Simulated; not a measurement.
# Ho2C3: from a guess to a relaxed structure

The task: take a trial cell of Ho2C3 to zero force and stress.

Computed with an electronic-structure code (DFT PBE, scalar-relativistic, plane waves, PAW; 4f electrons in the core of a trivalent norm-conserving potential, unless a step's input says otherwise).

### 1 The structure to begin with

Symmetry: P-6m2, No. 187, hexagonal system. The conventional cell has a = 5.045 Å, b = 5.045 Å, c = 4.146 Å, α = 90.00°, β = 90.00°, γ = 120.00°. Ho (site symmetry -6m2) is surrounded by 3 C at 1.71 Å. Ho (site symmetry -6m2) is surrounded by 6 C at 2.54 Å and 3 Ho at 2.91 Å. Around C (site symmetry mm2) lie 1 Ho at 1.71 Å.

As a file:

```
CELL_PARAMETERS angstrom
5.04509 0.00000 0.00000
-2.52254 4.36917 0.00000
0.00000 0.00000 4.14633
ATOMIC_POSITIONS crystal
Ho 0.33333 0.66667 0.00000
Ho 0.00000 0.00000 0.00000
C 0.52942 0.47058 0.00000
C 0.52942 0.05883 0.00000
C 0.94117 0.47058 0.00000
```

The cell is invented: random cell by space group and Wyckoff sites (P-6m2, No. 187). The dimensions are guesses.

### 2 Probe: one point on a coarse mesh

input.yaml reads:

```yaml
crystal:
  lattice:
    - [5.04508645, 0.0, 0.0]
    - [-2.52254323, 4.36917303, 0.0]
    - [0.0, 0.0, 4.14633114]
  atoms:
    - { symbol: Ho, position: [0.33333333, 0.66666667, 0.0] }
    - { symbol: Ho, position: [0.0, 0.0, 0.0] }
    - { symbol: C, position: [0.52941737, 0.47058263, 0.0] }
    - { symbol: C, position: [0.52941737, 0.05883473, 0.0] }
    - { symbol: C, position: [0.94116527, 0.47058263, 0.0] }
basis:
  ecutwfc: 690
kpoints:
  mp_grid: { grid: [6, 6, 4] }
hamiltonian:
  xc: pbe
  pseudopotentials:
    kind: paw
    paw: { Ho: "pseudopotentials/pbe/nc/lanthanide_3plus/Ho.nc.paw" }
scf:
  occupations: { method: gaussian, width: 0.1 }
  lower_state_search: "off"
output:
  forces: true
  stress: true
  eigenvalues: true
```

Launch:

```
dft run input.yaml --threads 1 --pin off --max-ram 2560MiB --backend cpu --events-out ev --progress --plain --runs-dir out
```

The program printed (excerpt; [...] marks lines left out):

```text
[...]
SCF converged after 10 iterations
Free energy (F): -3139.782479 eV
[...]
E sigma→0 (E₀):  -3139.774826 eV
Entropy (-TS):   -0.015305 eV (-3.061 meV/atom)
Fermi energy:    7.319312 eV
[...]
--- Forces (eV/Å), atoms counted from 1 ---
  atom   1  Ho    -0.00000000     0.00000000     0.00000000
  atom   2  Ho     0.00000000     0.00000000     0.00000000
  atom   3  C     10.34961284    -5.97535175     0.00000000
  atom   4  C     -0.00000001    11.95070351     0.00000000
  atom   5  C    -10.34961283    -5.97535176     0.00000000
[...]
--- Stress (GPa, compression-positive) ---
       48.518480      -0.000000       0.000000
       -0.000000      48.518480       0.000000
        0.000000       0.000000      -1.477897
  P = ⅓ Tr σ = 31.8530 GPa (318.530 kbar)
--- Band table (eV; the first three rows and the last of 21) ---
  k-point 0: bands = ["-41.3503", "-39.1375", "-16.7043", "-16.7043", "-16.3628", "-15.6668", "-15.6668", "-13.7892", "-4.0736", "0.6017", "0.6017", "4.5431", "6.6121", "6.6981", "6.7778", "6.7778", "7.1889", "7.1889", "9.3792", "9.3792", "9.9848", "10.4618"]
[...]
```

It took 6.7 s on 1 thread of Arm Neoverse V2, shared host; peak memory 0.33 GiB.

Read-out: pressure 31.9 GPa, largest force 11.95 eV/Å, gap on this mesh none (metal). A guess like this is first relaxed loosely on the coarse mesh.

### 3 Rough relaxation on the coarse mesh

input.yaml, as its differences from that of step 2:

```diff
@@ -27 +27,6 @@
   eigenvalues: true
+relax:
+  adjacent_minimum: "off"
+  f_tol: 0.04
+  max_steps: 70
+  cell: { stress_tol: 0.4 }
```

Launch:

```
dft run input.yaml --threads 1 --pin off --max-ram 2560MiB --backend cpu --events-out ev --progress --plain --runs-dir out
```

The program printed:

```text
Warning: RAYON_NUM_THREADS=1 ignored (pool sized by the plan → 1); use --threads N
Ho: read from a norm-conserving record beside PAW files; such a site has no one-centre terms, and under a hybrid no exact exchange with its core (scaled_semilocal), whatever hamiltonian.pseudopotentials.frozen_core_exchange says
Engine: dft, aarch64-unknown-linux-gnu
Pseudopotentials: kind: paw
Pseudopotential: Ho, nc, valence charge 11, recommended cutoff 680.284656 eV (normal), <dir>
Pseudopotential: C, paw, valence charge 4, recommended cutoff 420 eV (normal), C.paw
Functional definition: PBE
  parameter kappa = 0.804
  parameter beta = 0.06672455060314922
  exchange = pbe_x(kappa = kappa, mu = beta*pi^2/3)
  correlation = pbe_c(beta = beta)
Crystal: 5 atoms, lattice volume = 91.397 Å³
Basis set: ecut = 690 eV, 3725 PW (Γ), exchange–correlation on 90×90×72 points (8 copies of the dense FFT grid, shifted against one another)
Bands: 22, of which v1, the nominal top of the filled ones, is band 17 counted from 1 (16 counted from 0)
Symmetry: 12 space group operations
Space group: P-6m2 (ITA 187), of the structure as read, at distance tolerance 4.5e-5 Å
k-points: 21 of 144 (time reversal used)
Non-local potential: Ho, projectors of the file, l = 0: 2, l = 1: 2, l = 2: 2, l = 3: 1
Non-local potential: C, projectors of the file, l = 0: 2, l = 1: 2, l = 2: 1
PAW form: soft (Blöchl's): semilocal exchange-correlation on the pseudo side does not see the compensation charge
PAW one-centre angular grid: C, 110 points (default); XC on 64 Gauss nodes
Initial density: superposition of atomic densities (chi_scale 0.1, normalization cell, long waves kept (reshape's long-wave potential 0.00 eV rms))
Initial wavefunctions: pseudopotential atomic-orbital guess
Functional: x = pbe(κ = 0.804, μ = 0.2195149727645171), c = pbe(β = 0.06672455060314922)
SCF iter   1: F=—  HF=-3145.330803 eV  |F-HF|=—  |Δ(HF+E_count)|=         —  Δρ=9.72e-2  dr2=1.66e1  ethr=3.10e-3  ⟨swp⟩=6.1  Hψ=2368  notcnv=0
preconditioner: auto → Kerker (q_TF=auto, 2.314 Å⁻¹)  [metal: Δε(μ)=0.101 eV  Ē_g=7.544 eV  σ=0.100 eV  W_gap=0.50  n_scr=20 (ndim 8)  ℏωp=16.5 eV  f_vac=0.000  D(μ)=2.25/eV (n_scr^D=20)]
SCF iter   2: F=—  HF=-3141.473844 eV  |F-HF|=—  |Δ(HF+E_count)|=    3.86e0  Δρ=4.85e-2  dr2=5.42e0  ethr=3.10e-3  ⟨swp⟩=3.2  Hψ=1010  notcnv=0  defer=12
SCF iter   3: F=—  HF=-3139.839247 eV  |F-HF|=—  |Δ(HF+E_count)|=    1.63e0  Δρ=1.35e-2  dr2=2.87e-1  ethr=3.10e-3  ⟨swp⟩=4.8  Hψ=1266  notcnv=0  defer=12
SCF iter   4: F=—  HF=-3139.788013 eV  |F-HF|=—  |Δ(HF+E_count)|=   5.12e-2  Δρ=6.09e-3  dr2=8.27e-2  ethr=8.45e-4  ⟨swp⟩=4.0  Hψ=1030  notcnv=0  defer=14
SCF iter   5: F=—  HF=-3139.778661 eV  |F-HF|=—  |Δ(HF+E_count)|=   9.35e-3  Δρ=2.44e-3  dr2=6.04e-3  ethr=2.43e-4  ⟨swp⟩=2.1  Hψ=656  notcnv=0  defer=14
SCF iter   6: F=—  HF=-3139.781335 eV  |F-HF|=—  |Δ(HF+E_count)|=   2.67e-3  Δρ=1.02e-3  dr2=1.55e-3  ethr=1.78e-5  ⟨swp⟩=2.0  Hψ=725  notcnv=0  defer=14
SCF iter   7: F=—  HF=-3139.782414 eV  |F-HF|=—  |Δ(HF+E_count)|=   1.08e-3  Δρ=2.45e-4  dr2=6.27e-5  ethr=4.55e-6  ⟨swp⟩=2.0  Hψ=664  notcnv=0  defer=14
SCF iter   8: F=—  HF=-3139.782472 eV  |F-HF|=—  |Δ(HF+E_count)|=   5.83e-5  Δρ=9.10e-5  dr2=2.34e-5  ethr=1.84e-7  ⟨swp⟩=2.0  Hψ=757  notcnv=0  defer=14
SCF iter   9: F=—  HF=-3139.782478 eV  |F-HF|=—  |Δ(HF+E_count)|=   5.65e-6  Δρ=2.70e-5  dr2=1.53e-6  ethr=6.89e-8  ⟨swp⟩=2.0  Hψ=613  notcnv=0  defer=14
SCF iter  10: F=-3139.782479 eV  HF=-3139.782479 eV  |F-HF|=3.92e-8  |Δ(HF+E_count)|=   7.32e-7  Δρ=5.96e-6  dr2=2.61e-8  ethr=2.94e-10  ⟨swp⟩=10.2  Hψ=3214  notcnv=0
SCF 1 converged in 10 iterations: F = -3139.782479 eV  dr2 = 2.61e-8
relax step   1: F+E_penalty+E_count = -3139.78247870 eV  Δ(F+E_penalty+E_count) = +0.000e0 eV  max|allowed force component| = 1.195e1 eV/Å  Δτ_max = 0.0000 Å  P = +31.853 GPa  Ω = 91.397 Å³  (10 SCF iters, dr2 threshold 1.00e-7 eV, accepted)
Crystal: 5 atoms, lattice volume = 94.348 Å³
Basis set: ecut = 690 eV, 3869 PW (Γ), exchange–correlation on 90×90×72 points (8 copies of the dense FFT grid, shifted against one another)
Initial density: handed on by an earlier stage of this run
Initial wavefunctions: those handed on with the density
SCF iter   1: F=—  HF=-3145.455211 eV  |F-HF|=—  |Δ(HF+E_count)|=         —  Δρ=2.41e-2  dr2=1.16e0  ethr=3.10e-3  ⟨swp⟩=11.4  Hψ=3035  notcnv=0
preconditioner: auto → Kerker (q_TF=auto, 2.302 Å⁻¹)  [metal: Δε(μ)=0.045 eV  Ē_g=6.330 eV  σ=0.100 eV  W_gap=0.25  n_scr=20 (ndim 8)  ℏωp=16.2 eV  f_vac=0.009  D(μ)=2.45/eV (n_scr^D=20)]
SCF iter   2: F=—  HF=-3145.257294 eV  |F-HF|=—  |Δ(HF+E_count)|=   1.98e-1  Δρ=1.43e-2  dr2=4.08e-1  ethr=3.10e-3  ⟨swp⟩=1.1  Hψ=640  notcnv=0
SCF iter   3: F=—  HF=-3145.144583 eV  |F-HF|=—  |Δ(HF+E_count)|=   1.13e-1  Δρ=2.99e-3  dr2=1.98e-2  ethr=1.20e-3  ⟨swp⟩=2.9  Hψ=898  notcnv=0  defer=9
SCF iter   4: F=—  HF=-3145.141720 eV  |F-HF|=—  |Δ(HF+E_count)|=   2.86e-3  Δρ=1.30e-3  dr2=2.98e-3  ethr=5.82e-5  ⟨swp⟩=2.3  Hψ=856  notcnv=0  defer=10
SCF iter   5: F=—  HF=-3145.141980 eV  |F-HF|=—  |Δ(HF+E_count)|=   2.60e-4  Δρ=5.90e-4  dr2=8.17e-4  ethr=8.78e-6  ⟨swp⟩=2.5  Hψ=702  notcnv=0  defer=10
SCF iter   6: F=—  HF=-3145.142021 eV  |F-HF|=—  |Δ(HF+E_count)|=   4.13e-5  Δρ=2.68e-4  dr2=1.79e-4  ethr=2.40e-6  ⟨swp⟩=2.6  Hψ=713  notcnv=0  defer=10
SCF iter   7: F=—  HF=-3145.142004 eV  |F-HF|=—  |Δ(HF+E_count)|=   1.75e-5  Δρ=5.33e-5  dr2=5.94e-6  ethr=5.26e-7  ⟨swp⟩=1.7  Hψ=540  notcnv=0  defer=9
SCF iter   8: F=—  HF=-3145.142008 eV  |F-HF|=—  |Δ(HF+E_count)|=   4.34e-6  Δρ=2.29e-5  dr2=1.56e-6  ethr=1.75e-8  ⟨swp⟩=2.0  Hψ=750  notcnv=0  defer=9
SCF iter   9: F=-3145.142008 eV  HF=-3145.142008 eV  |F-HF|=4.04e-8  |Δ(HF+E_count)|=   4.54e-7  Δρ=6.43e-6  dr2=1.05e-7  ethr=1.47e-9  ⟨swp⟩=10.0  Hψ=2559  notcnv=0
SCF 2 converged in 9 iterations: F = -3145.142008 eV  dr2 = 1.05e-7
relax step   2: F+E_penalty+E_count = -3145.14200843 eV  Δ(F+E_penalty+E_count) = -5.360e0 eV  max|allowed force component| = 1.026e1 eV/Å  Δτ_max = 0.1147 Å  P = +11.879 GPa  Ω = 94.348 Å³  energy of the carried Pulay correction = -2.130e-4 eV  (9 SCF iters, dr2 threshold 5.00e-7 eV, accepted)
Crystal: 5 atoms, lattice volume = 94.184 Å³
Basis set: ecut = 690 eV, 3857 PW (Γ), exchange–correlation on 90×90×72 points (8 copies of the dense FFT grid, shifted against one another)
SCF iter   1: F=—  HF=-3150.808974 eV  |F-HF|=—  |Δ(HF+E_count)|=         —  Δρ=3.22e-2  dr2=1.42e0  ethr=3.10e-3  ⟨swp⟩=11.0  Hψ=2979  notcnv=0
preconditioner: auto → Kerker (q_TF=auto, 2.302 Å⁻¹)  [metal: Δε(μ)=0.084 eV  Ē_g=5.989 eV  σ=0.100 eV  W_gap=0.44  n_scr=20 (ndim 8)  ℏωp=15.3 eV  f_vac=0.000  D(μ)=4.05/eV (n_scr^D=32)]
SCF iter   2: F=—  HF=-3150.508665 eV  |F-HF|=—  |Δ(HF+E_count)|=   3.00e-1  Δρ=1.56e-2  dr2=4.05e-1  ethr=3.10e-3  ⟨swp⟩=3.0  Hψ=807  notcnv=0  defer=3
SCF iter   3: F=—  HF=-3150.413023 eV  |F-HF|=—  |Δ(HF+E_count)|=   9.56e-2  Δρ=3.82e-3  dr2=2.32e-2  ethr=1.19e-3  ⟨swp⟩=3.2  Hψ=807  notcnv=0  defer=3
SCF iter   4: F=—  HF=-3150.409435 eV  |F-HF|=—  |Δ(HF+E_count)|=   3.59e-3  Δρ=1.52e-3  dr2=5.48e-3  ethr=6.82e-5  ⟨swp⟩=2.2  Hψ=731  notcnv=0  defer=3
SCF iter   5: F=—  HF=-3150.409340 eV  |F-HF|=—  |Δ(HF+E_count)|=   9.51e-5  Δρ=3.31e-4  dr2=1.23e-4  ethr=1.61e-5  ⟨swp⟩=2.3  Hψ=688  notcnv=0  defer=3
SCF iter   6: F=—  HF=-3150.409384 eV  |F-HF|=—  |Δ(HF+E_count)|=   4.44e-5  Δρ=9.32e-5  dr2=1.50e-5  ethr=3.63e-7  ⟨swp⟩=2.0  Hψ=766  notcnv=0  defer=3
SCF iter   7: F=—  HF=-3150.409391 eV  |F-HF|=—  |Δ(HF+E_count)|=   6.94e-6  Δρ=2.88e-5  dr2=1.61e-6  ethr=4.42e-8  ⟨swp⟩=2.2  Hψ=669  notcnv=0  defer=3
SCF iter   8: F=-3150.409393 eV  HF=-3150.409393 eV  |F-HF|=5.29e-8  |Δ(HF+E_count)|=   1.46e-6  Δρ=1.07e-5  dr2=2.31e-7  ethr=1.47e-9  ⟨swp⟩=9.9  Hψ=2710  notcnv=0
SCF 3 converged in 8 iterations: F = -3150.409393 eV  dr2 = 2.31e-7
relax step   3: F+E_penalty+E_count = -3150.40939262 eV  Δ(F+E_penalty+E_count) = -5.267e0 eV  max|allowed force component| = 5.707e0 eV/Å  Δτ_max = 0.1948 Å  P = +0.321 GPa  Ω = 94.184 Å³  energy of the carried Pulay correction = -2.013e-4 eV  (8 SCF iters, dr2 threshold 5.00e-7 eV, accepted)
[... 12 lines left out ...]
relax step   4: F+E_penalty+E_count = -3149.46961492 eV  Δ(F+E_penalty+E_count) = +9.398e-1 eV  max|allowed force component| = 1.497e1 eV/Å  Δτ_max = 0.1905 Å  P = +19.796 GPa  Ω = 90.315 Å³  energy of the carried Pulay correction = +7.980e-5 eV  (8 SCF iters, dr2 threshold 5.00e-7 eV, rejected (line search))
[... 13 lines left out ...]
relax step   5: F+E_penalty+E_count = -3151.28808133 eV  Δ(F+E_penalty+E_count) = -8.787e-1 eV  max|allowed force component| = 3.296e0 eV/Å  Δτ_max = 0.0536 Å  P = -0.364 GPa  Ω = 92.999 Å³  energy of the carried Pulay correction = -1.165e-4 eV  (9 SCF iters, accepted)
[... 12 lines left out ...]
relax step   6: F+E_penalty+E_count = -3151.66220506 eV  Δ(F+E_penalty+E_count) = -3.741e-1 eV  max|allowed force component| = 1.115e0 eV/Å  Δτ_max = 0.0606 Å  P = +2.057 GPa  Ω = 91.729 Å³  energy of the carried Pulay correction = -2.429e-5 eV  (7 SCF iters, dr2 threshold 5.00e-7 eV, accepted)
[... 11 lines left out ...]
relax step   7: F+E_penalty+E_count = -3151.81760852 eV  Δ(F+E_penalty+E_count) = -1.554e-1 eV  max|allowed force component| = 2.513e-2 eV/Å  Δτ_max = 0.0090 Å  P = +1.246 GPa  Ω = 88.502 Å³  energy of the carried Pulay correction = +2.157e-4 eV  (6 SCF iters, dr2 threshold 5.00e-7 eV, accepted)
[... 12 lines left out ...]
relax step   8: F+E_penalty+E_count = -3151.90138359 eV  Δ(F+E_penalty+E_count) = -8.378e-2 eV  max|allowed force component| = 1.836e-1 eV/Å  Δτ_max = 0.0081 Å  P = +1.019 GPa  Ω = 84.922 Å³  energy of the carried Pulay correction = +4.922e-4 eV  (7 SCF iters, dr2 threshold 5.00e-7 eV, accepted)
[... 11 lines left out ...]
relax step   9: F+E_penalty+E_count = -3151.90420791 eV  Δ(F+E_penalty+E_count) = -2.824e-3 eV  max|allowed force component| = 3.796e-2 eV/Å  Δτ_max = 0.0005 Å  P = -0.177 GPa  Ω = 86.123 Å³  energy of the carried Pulay correction = +3.982e-4 eV  (6 SCF iters, dr2 threshold 5.00e-7 eV, accepted)
Basis set: ecut = 690 eV, 3573 PW (Γ), exchange–correlation on 96×96×60 points (8 copies of the dense FFT grid, shifted against one another)
Initial wavefunctions: pseudopotential atomic-orbital guess (no wavefunctions were taken with the density)
iter 1 solved again at ethr=8.20e-8 eV; its pass at ethr=3.10e-3 eV (dr2=2.79e-5 eV) is discarded
SCF iter   1: F=—  HF=-3151.906615 eV  |F-HF|=—  |Δ(HF+E_count)|=         —  Δρ=2.18e-4  dr2=3.12e-6  ethr=8.20e-8  ⟨swp⟩=5.3  Hψ=4021  notcnv=0
preconditioner: auto → Kerker (q_TF=auto, 2.337 Å⁻¹)  [metal: Δε(μ)=0.031 eV  Ē_g=6.166 eV  σ=0.100 eV  W_gap=0.17  n_scr=26 (ndim 8)  ℏωp=16.0 eV  f_vac=0.000  D(μ)=2.85/eV (n_scr^D=26)]
SCF iter   2: F=—  HF=-3151.906655 eV  |F-HF|=—  |Δ(HF+E_count)|=   3.97e-5  Δρ=1.14e-4  dr2=8.32e-7  ethr=9.17e-9  ⟨swp⟩=2.4  Hψ=744  notcnv=0
SCF iter   3: F=—  HF=-3151.906658 eV  |F-HF|=—  |Δ(HF+E_count)|=   3.23e-6  Δρ=3.58e-6  dr2=1.27e-8  ethr=2.45e-9  ⟨swp⟩=2.5  Hψ=929  notcnv=0
SCF iter   4: F=-3151.906658 eV  HF=-3151.906658 eV  |F-HF|=1.18e-9  |Δ(HF+E_count)|=   2.74e-9  Δρ=1.58e-6  dr2=3.17e-9  ethr=9.41e-12  ⟨swp⟩=8.2  Hψ=2509  notcnv=0
SCF 10 converged in 4 iterations: F = -3151.906658 eV  dr2 = 3.17e-9
relax step  10: F+E_penalty+E_count = -3151.90665830 eV  Δ(F+E_penalty+E_count) = -2.450e-3 eV  max|allowed force component| = 3.806e-2 eV/Å  Δτ_max = 0.0000 Å  P = -0.118 GPa  Ω = 86.123 Å³  stress off target by 1.49e-1 GPa  SCF on the basis re-selected at this cell (its energy is not comparable with the rows above)  (4 SCF iters)
basis re-selected at this cell: Δ(F+E_penalty+E_count) = -2.450e-3 eV, ΔP = +0.059 GPa vs the last step (what re-selecting the basis moved, of the pressure what is left beyond the Pulay correction that the steps carried, after the strain that the cell walked since its last selection, with what the two solves' SCF thresholds leave and, on support functions, any second-order correction that the steps lacked; it is no measure of the basis error at this ecutwfc). The dense FFT grid was sized anew with the basis: this SCF ran on 48×48×30 points, the steps before it on 45×45×36, so part of this shift can come from that change (see relax.cell in the input reference). This SCF's stress stands 1.49e-1 GPa from its target on what of the cell is left free (relax.cell.stress_tol is 4.00e-1 GPa) and its largest allowed force component is 3.81e-2 eV/Å (relax.f_tol is 4.00e-2 eV/Å): within both
SCF converged after 4 iterations
Free energy (F): -3151.906658 eV
Harris-Foulkes:  -3151.906658 eV  (|F-HF|=1.18e-9)
Internal energy: -3151.892421 eV  (E = F + TS)
E sigma→0 (E₀):  -3151.899540 eV
Entropy (-TS):   -0.014237 eV (-2.847 meV/atom)
Fermi energy:    9.559561 eV
--- Per-component energies (eV) ---
  E_band       = -271.364180
  E_kinetic    = 854.918382
  E_local      = -1568.145918  (includes V_loc(G=0)·N_el)
  E_nonlocal   = 110.831974
  E_hartree    = 467.163518
  E_xc         = -746.508534
  E_vxc        = -585.221027  (∫ρ·V_xc dr)
  E_paw        = -296.201080  (= ΣΔE_a)
  E_vpaw       = -18.075065  (= ΣTr[D̂ρ^β])
  E_aug_tail   = 0.000003  (compensation charges beyond the density's cutoff)
  E_ewald      = -1973.950766
  E_smearing   = -0.014237  (= −TS)
  E_closure    = -0.000000  (closes the sum)
  Σ components = -3151.906658   (vs F -3151.906658, Δ=0.00e0)
--- Forces (eV/Å), atoms counted from 1 ---
  atom   1  Ho    -0.00000000     0.00000000     0.00000000
  atom   2  Ho     0.00000000    -0.00000000     0.00000000
  atom   3  C      0.03295932    -0.01902907     0.00000000
  atom   4  C     -0.00000000     0.03805815     0.00000000
  atom   5  C     -0.03295932    -0.01902907     0.00000000
  max |Σ_I F_I| component: 1.73e-16 eV/Å
--- Stress (GPa, compression-positive) ---
       -0.148595      -0.000000       0.000000
       -0.000000      -0.148595       0.000000
        0.000000       0.000000      -0.055932
  P = ⅓ Tr σ = -0.1177 GPa (-1.177 kbar)
--- Band table (eV; the first three rows and the last of 21) ---
  k-point 0: bands = ["-40.5545", "-38.8643", "-15.5131", "-15.5131", "-14.9318", "-13.9452", "-13.9452", "-13.4992", "-8.8970", "0.7500", "0.7500", "2.7474", "5.3701", "7.0160", "7.0160", "7.9138", "10.0029", "10.7699", "10.7699", "11.5953", "11.5953", "12.7908"]
  k-point 1: bands = ["-40.5409", "-38.8497", "-15.4859", "-15.4859", "-15.1756", "-13.9174", "-13.9174", "-13.7585", "-8.7986", "0.9246", "0.9246", "3.0097", "4.4622", "7.1620", "7.1620", "9.5303", "9.8584", "9.8584", "10.4896", "10.4896", "11.5673", "11.5673"]
  k-point 2: bands = ["-40.5273", "-38.8351", "-15.4584", "-15.4584", "-15.4085", "-14.0048", "-13.8892", "-13.8892", "-8.6968", "1.1183", "1.1183", "3.4372", "3.5307", "7.4236", "7.4236", "8.7092", "8.7092", "9.4533", "9.4533", "11.5847", "11.5847", "11.6787"]
  k-point 20: bands = ["-40.5259", "-38.8370", "-15.5149", "-15.4046", "-15.4018", "-14.0118", "-13.9589", "-13.8386", "-8.6102", "1.0728", "1.2600", "3.2646", "4.7801", "5.7574", "6.1574", "8.1066", "8.1339", "9.4602", "10.5308", "12.2808", "12.5367", "13.2412"]
--- Relaxed structure (9 steps of the walk, 8 accepted, 1 SCFs on fresh bases) ---
  F+E_penalty+E_count = -3151.90665830 eV   max|allowed force component| = 3.806e-2 eV/Å   (the final SCF, on the basis selected at the relaxed cell)
  cell:  # Å, volume = 86.1232 Å³
    - [5.431274717677494, 3.10772466791118e-9, 0.0]
    - [-2.715637361530115, 4.7036218788870015, 0.0]
    - [0.0, 0.0, 3.371211756208463]
  atoms:
    - { symbol: Ho, position: [0.3333333333333333, 0.6666666666666664, 0.0] }
    - { symbol: Ho, position: [1.3940740781931536e-17, -4.248940161836154e-17, 0.0] }
    - { symbol: C, position: [0.5777424079231079, 0.42225759207689184, 0.0] }
    - { symbol: C, position: [0.5777424079231077, 0.155484815846216, 0.0] }
    - { symbol: C, position: [0.8445151841537837, 0.4222575920768919, 0.0] }
```

It took 71 s on 1 thread of Arm Neoverse V2, shared host; peak memory 0.36 GiB.

Relaxation path:

| step | E - E(step 1) (eV/cell) | largest force component (eV/Å) | pressure (GPa) | volume (Å³) |
| --- | --- | --- | --- | --- |
| 1 | 0.0000 | 11.9507 | 31.85 | 91.40 |
| 2 | -5.3595 | 10.2566 | 11.88 | 94.35 |
| 3 | -10.6269 | 5.7067 | 0.32 | 94.18 |
| 4 | -9.6871 | 14.9738 | 19.80 | 90.32 |
| 5 | -11.5056 | 3.2958 | -0.36 | 93.00 |
| 6 | -11.8797 | 1.1150 | 2.06 | 91.73 |
| 7 | -12.0351 | 0.0251 | 1.25 | 88.50 |
| 8 | -12.1189 | 0.1836 | 1.02 | 84.92 |
| 9 | -12.1217 | 0.0380 | -0.18 | 86.12 |
| 10 | -12.1242 | 0.0381 | -0.12 | 86.12 |

Step 1 is the start. Step 10 repeats the geometry before it on a plane-wave basis chosen anew for that cell, so its energy need not be comparable with the rows above. Step 4 was tried and not accepted.

|  | before | after | change |
| --- | --- | --- | --- |
| a (Å) | 5.045 | 5.431 | +7.7 % |
| b (Å) | 5.045 | 5.431 | +7.7 % |
| c (Å) | 4.146 | 3.371 | -18.7 % |
| volume (Å³/atom) | 18.28 | 17.22 | -5.8 % |
| shortest distance (Å) | 1.713 | 1.449 | -15.4 % |
| space group (0.01 Å) | P-6m2 | P-6m2 | same |

Forces and stress were held to the start's 12 operations: a distortion of lower symmetry was not tested.

(Continued in part 2 of 2.)
